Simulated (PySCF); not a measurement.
# C5H5F3: a tour of settings, part 2 of 2

PySCF 2.14.0. Atoms count from 0. The steps go on from the part before.

## 5. Indirect couplings: PBE0/IGLO-II

What the job is given:

```
{"job": {"kind": "j", "xc": "PBE0", "basis": "IGLO-II"}, "charge": 0, "multiplicity": 1}
C      1.462095    -0.274014    -0.034392
C     -0.046540    -0.131824    -0.052455
C     -0.508182     1.227956     0.429141
F     -1.844843     1.358192     0.409265
F     -0.019125     2.235335    -0.318287
F     -0.121758     1.487925     1.692394
C     -0.969550    -1.295824     0.167286
C     -0.912909    -0.845330    -1.050403
H      1.741495    -1.263290    -0.386736
H      1.844599    -0.139335     0.976245
H      1.922481     0.472567    -0.679784
H     -1.344908    -1.965475     0.899394
H     -1.207244    -0.866399    -2.069397
```

Level: PBE0/IGLO-II indirect spin-spin coupling, non-relativistic, gas phase.

The program printed:

```text
coarse grid: 11792 points
cycle   1  E = -492.4652059540  dE =  1.378e+00  |g| = 9.111e-01  |ddm| = 2.930e+00
cycle   2  E = -492.3409348335  dE =  1.243e-01  |g| = 1.331e+00  |ddm| = 1.080e+00
cycle   3  E = -492.6032228505  dE = -2.623e-01  |g| = 7.284e-02  |ddm| = 6.496e-01
cycle   4  E = -492.6039916641  dE = -7.688e-04  |g| = 4.565e-02  |ddm| = 9.526e-02
cycle   5  E = -492.6044592577  dE = -4.676e-04  |g| = 7.233e-03  |ddm| = 4.264e-02
cycle   6  E = -492.6044693912  dE = -1.013e-05  |g| = 2.161e-03  |ddm| = 8.178e-03
cycle   7  E = -492.6044703408  dE = -9.496e-07  |g| = 5.509e-04  |ddm| = 2.179e-03
final grid: 117712 points
cycle   8  E = -492.6191785323  dE = -9.265e-05  |g| = 7.138e-03  |ddm| = 2.421e-02
cycle   9  E = -492.6191743023  dE =  4.230e-06  |g| = 8.885e-03  |ddm| = 1.109e-02
cycle  10  E = -492.6191893004  dE = -1.500e-05  |g| = 9.912e-04  |ddm| = 6.153e-03
cycle  11  E = -492.6191894470  dE = -1.466e-07  |g| = 3.249e-04  |ddm| = 8.095e-04
cycle  12  E = -492.6191894666  dE = -1.964e-08  |g| = 6.100e-05  |ddm| = 2.423e-04
cycle  13  E = -492.6191894673  dE = -6.892e-10  |g| = 2.096e-05  |ddm| = 6.635e-05
converged SCF energy = -492.6191894673

Indirect spin-spin couplings (Hz)
  i      j    bonds     total        FC       PSO       DSO        SD
  0 C    1 C    1     45.036    45.408    -0.662     0.289         -
  0 C    2 C    2      7.625     7.606    -0.085     0.104         -
  0 C    3 F    3      1.697     0.642     0.775    -0.336     0.616
  0 C    4 F    3     -2.107    -1.805    -0.288     0.079    -0.093
  0 C    5 F    3     -2.123    -1.835    -0.270     0.077    -0.095
  0 C    6 C    2     -0.918    -0.691    -0.216    -0.011         -
  0 C    7 C    2     -0.912    -0.685    -0.216    -0.011         -
  0 C    8 H    1    120.665   119.098     0.783     0.784         -
  0 C    9 H    1    117.396   115.778     0.796     0.821         -
  0 C   10 H    1    117.447   115.830     0.796     0.821         -
  0 C   11 H    3     -0.987    -0.936     0.198    -0.249         -
  0 C   12 H    3     -0.991    -0.940     0.198    -0.249         -
  1 C    2 C    1     79.086    80.255    -1.652     0.483         -
  1 C    3 F    2     29.360    32.562    -4.032     0.158     0.672
  1 C    4 F    2     37.840    38.796    -2.034     0.191     0.886
  1 C    5 F    2     37.933    38.886    -2.034     0.192     0.889
  1 C    6 C    1      9.954    10.636    -0.942     0.260         -
  1 C    7 C    1      9.923    10.604    -0.940     0.260         -
  1 C    8 H    2     -6.956    -7.055     0.007     0.092         -
  1 C    9 H    2     -5.648    -5.650    -0.134     0.136         -
  1 C   10 H    2     -5.648    -5.650    -0.134     0.135         -
  1 C   11 H    2      1.348     1.309     0.447    -0.408         -
  1 C   12 H    2      1.342     1.303     0.447    -0.408         -
  2 C    3 F    1   -352.320  -326.746   -34.894     1.499     7.821
  2 C    4 F    1   -360.686  -338.165   -32.141     1.486     8.134
  2 C    5 F    1   -360.604  -338.095   -32.133     1.486     8.138
  2 C    6 C    2     -0.941    -0.784    -0.238     0.081         -
  2 C    7 C    2     -0.936    -0.780    -0.238     0.081         -
  2 C    8 H    3      7.780     7.736     0.265    -0.221         -
  2 C    9 H    3      0.675     0.673    -0.289     0.291         -
  2 C   10 H    3      0.665     0.664    -0.288     0.289         -
  2 C   11 H    3     -1.556    -1.539     0.045    -0.062         -
  2 C   12 H    3     -1.561    -1.544     0.045    -0.062         -
  3 F    4 F    2     63.427    48.877   -30.068    -0.145    44.763
  3 F    5 F    2     62.808    48.281   -30.077    -0.145    44.750
  3 F    6 C    3     -0.460     0.481    -1.128     0.150     0.037
  3 F    7 C    3     -0.435     0.518    -1.144     0.152     0.039
  3 F    8 H    4      4.439     4.524     1.283    -1.444     0.075
  3 F    9 H    4     -0.900    -0.563     0.954    -1.306     0.015
  3 F   10 H    4     -0.885    -0.549     0.953    -1.302     0.013
  3 F   11 H    4     -0.433     0.061     0.061    -0.297    -0.258
  3 F   12 H    4     -0.425     0.072     0.047    -0.288    -0.256
  4 F    5 F    2     69.519    56.365   -34.326    -0.142    47.622
  4 F    6 C    3      5.750     4.890     0.825    -0.347     0.381
  4 F    7 C    3     -0.787     0.448    -1.093    -0.061    -0.080
  4 F   10 H    4      0.466     0.855    -1.549     1.331    -0.170
  4 F   11 H    4      2.059     2.021     1.504    -1.551     0.085
  4 F   12 H    4      1.346     1.570     0.299    -0.356    -0.167
  5 F    6 C    3     -0.730     0.507    -1.098    -0.059    -0.080
  5 F    7 C    3      5.834     4.993     0.827    -0.346     0.360
  5 F    9 H    4      0.433     0.812    -1.534     1.325    -0.170
  5 F   11 H    4      1.357     1.584     0.290    -0.349    -0.168
  5 F   12 H    4      2.117     2.080     1.506    -1.551     0.082
  6 C    7 C    1     63.250    68.975    -5.906     0.182         -
  6 C    8 H    3      1.509     1.491    -0.070     0.089         -
  6 C    9 H    3      2.021     2.063     0.076    -0.118         -
  6 C   10 H    3      8.804     9.014     0.213    -0.423         -
  6 C   11 H    1    223.220   223.883    -1.553     0.891         -
  6 C   12 H    2      2.228     2.503     0.574    -0.848         -
  7 C    8 H    3      1.506     1.487    -0.070     0.089         -
  7 C    9 H    3      8.812     9.022     0.212    -0.423         -
  7 C   10 H    3      2.027     2.068     0.076    -0.118         -
  7 C   11 H    2      2.221     2.496     0.573    -0.848         -
  7 C   12 H    1    223.253   223.916    -1.554     0.891         -
  8 H    9 H    2    -14.312   -14.304     2.263    -2.272         -
  8 H   10 H    2    -14.301   -14.293     2.264    -2.272         -
  9 H   10 H    2    -14.307   -14.369     2.148    -2.086         -
  9 H   11 H    4      1.009     1.094     0.455    -0.540         -
  9 H   12 H    4      0.388     0.557     1.594    -1.763         -
 10 H   11 H    4      0.390     0.559     1.594    -1.763         -
 10 H   12 H    4      1.005     1.090     0.455    -0.540         -
 11 H   12 H    3      1.978     2.114     2.416    -2.551         -
```

Wall time 43 s (1 thread of Arm Neoverse V2, shared host); peak memory 0.9 GiB.

This run: J(C2,F3) -357.9 Hz, J(C6,H11) 223.2 Hz, J(C0,H8) 118.5 Hz (means over like pairs).

## 6. Ultraviolet spectrum: HCTH407/pcseg-1

Same as in step 5 but for these lines:

```diff
@@ -1,2 +1,2 @@
-{"job": {"kind": "j", "xc": "PBE0", "basis": "IGLO-II"}, "charge": 0, "multiplicity": 1}
+{"job": {"kind": "uv", "xc": "HCTH407", "basis": "pcseg-1", "nstates": 12, "ntriplets": 0, "tda": false, "max_iter": 1, "scf": {"max_cycle": 82}}, "charge": 0, "multiplicity": 1}
 C      1.462095    -0.274014    -0.034392
```

With the program's defaults for keys left out, this is: TDDFT HCTH407/pcseg-1, vertical, gas phase, core orbitals frozen in the response.

The program printed:

```text
final grid: 117712 points
cycle   1  E = -492.6427953954  dE =  1.161e+00  |g| = 8.951e-01  |ddm| = 3.774e+00
cycle   2  E = -492.3552460788  dE =  2.875e-01  |g| = 1.592e+00  |ddm| = 1.745e+00
cycle   3  E = -492.7906964187  dE = -4.355e-01  |g| = 1.232e-01  |ddm| = 1.113e+00
cycle   4  E = -492.7940138327  dE = -3.317e-03  |g| = 5.096e-02  |ddm| = 2.083e-01
cycle   5  E = -492.7945872337  dE = -5.734e-04  |g| = 1.480e-02  |ddm| = 7.133e-02
cycle   6  E = -492.7946365232  dE = -4.929e-05  |g| = 3.506e-03  |ddm| = 1.942e-02
cycle   7  E = -492.7946392434  dE = -2.720e-06  |g| = 1.240e-03  |ddm| = 5.792e-03
cycle   8  E = -492.7946395349  dE = -2.915e-07  |g| = 2.461e-04  |ddm| = 1.527e-03
cycle   9  E = -492.7946395425  dE = -7.526e-09  |g| = 1.270e-04  |ddm| = 3.188e-04
cycle  10  E = -492.7946395455  dE = -3.031e-09  |g| = 2.199e-05  |ddm| = 1.398e-04
cycle  11  E = -492.7946395455  dE =  1.739e-11  |g| = 2.317e-05  |ddm| = 4.379e-05
converged SCF energy = -492.7946395455

Static polarisability (au): isotropic 50.583, principal 44.419 50.214 57.115

Singlet excitations
state   eV       nm        f      main configurations
  1   6.1700    200.9   0.01175   H-1->L 1.00
  2   6.8385    181.3   0.02278   H->L 0.60, H-2->L 0.25
  3   7.3931    167.7   0.00618   H-2->L 0.73, H->L 0.12, H-4->L 0.08
  4   7.8476    158.0   0.00232   H-3->L 0.99
  5   8.0141    154.7   0.00120   H-4->L 0.71, H-6->L 0.11, H->L+1 0.11
  6   8.0937    153.2   0.04469   H->L+2 0.97
  7   8.1811    151.5   0.00120   H->L+1 0.87
  8   8.2106    151.0   0.00692   H-5->L 0.99
  9   8.3920    147.7   0.01575   H->L+3 0.96
 10   8.6372    143.5   0.05573   H-1->L+2 1.00
 11   8.8420    140.2   0.00262   H-7->L 0.83, H-6->L 0.10
 12   8.9123    139.1   0.02817   H-1->L+3 0.75, H-6->L 0.14, H-7->L 0.09
```

Wall time 16 s (1 thread of Arm Neoverse V2, shared host).

**What went wrong.** The SCF converged, but the response equations did not within 1 iteration. Cure: allow more iterations. Numbers from the part that failed are no properties of the molecule.

## 7. Comparing the runs: spin-spin couplings

Couplings (Hz), each a mean over the pairs like the one named, with basis size and wall time:

```
         run   C2–F3  C6–H11  C0–H8  F3–F4  C1–C2  C6–C7  C0–C1  functions  time
PBE0/pcseg-1  -265.4   218.4  137.1  141.1   89.4   78.1   56.5        137  26 s
PBE0/IGLO-II  -357.9   223.2  118.5   65.3   79.1   63.2   45.0        206  43 s
```

## 8. Results

This closing draws on all 2 parts.

```
                                                               quantity                                            value
  13C shifts against TMS (KT2/pcseg-1, means over atoms taken as alike)                     138.2, 113.4, 32.4, 22.8 ppm
   1H shifts against TMS (KT2/pcseg-1, means over atoms taken as alike)                                   7.16, 1.50 ppm
19F shifts against CFCl3 (KT2/pcseg-1, means over atoms taken as alike)                                       -110.8 ppm
                           largest coupling of the table (PBE0/pcseg-1)  1J(C,F) C2–F3, -265.4 Hz (mean over like pairs)
                                   lowest singlet (CAM-B3LYP/6-31++G**)                      6.42 eV (193 nm), f = 0.002
                               brightest single state of those computed                      state 2, 6.96 eV, f = 0.099
                                range of J(C2,F3), mean over like pairs                              -357.9 to -265.4 Hz
                                          property runs in this session  5, of which 1 failed and 0 gave unsound results
```

What this shows: Single values in the summary come from the first sound run of each kind (KT2/pcseg-1; PBE0/pcseg-1; CAM-B3LYP/6-31++G**), which need not be the best level. At KT2/pcseg-1: Shielding is most anisotropic at C6, C7 (span 216 ppm, paramagnetic term -172 ppm). Of the pairs tabulated at PBE0/pcseg-1, C2–F3 (mean over like pairs) couples most strongly (-265.4 Hz; Fermi contact -243.5 Hz). Couplings across rotatable bonds belong to this one conformer; where others are populated, the observed values are averages. Density functionals describe couplings to fluorine poorly, F–F couplings above all, so those rows are rough. The lowest singlet, at 6.42 eV, is HOMO−1→LUMO+1 0.94 and is weak; of the 6 states computed, the strongest absorption comes from state 2 at 6.96 eV. The coupling C2–F3, as a mean over pairs of its kind, runs from -357.9 Hz (PBE0/IGLO-II) to -265.4 Hz (PBE0/pcseg-1). Couplings from bases without tight functions are rough.
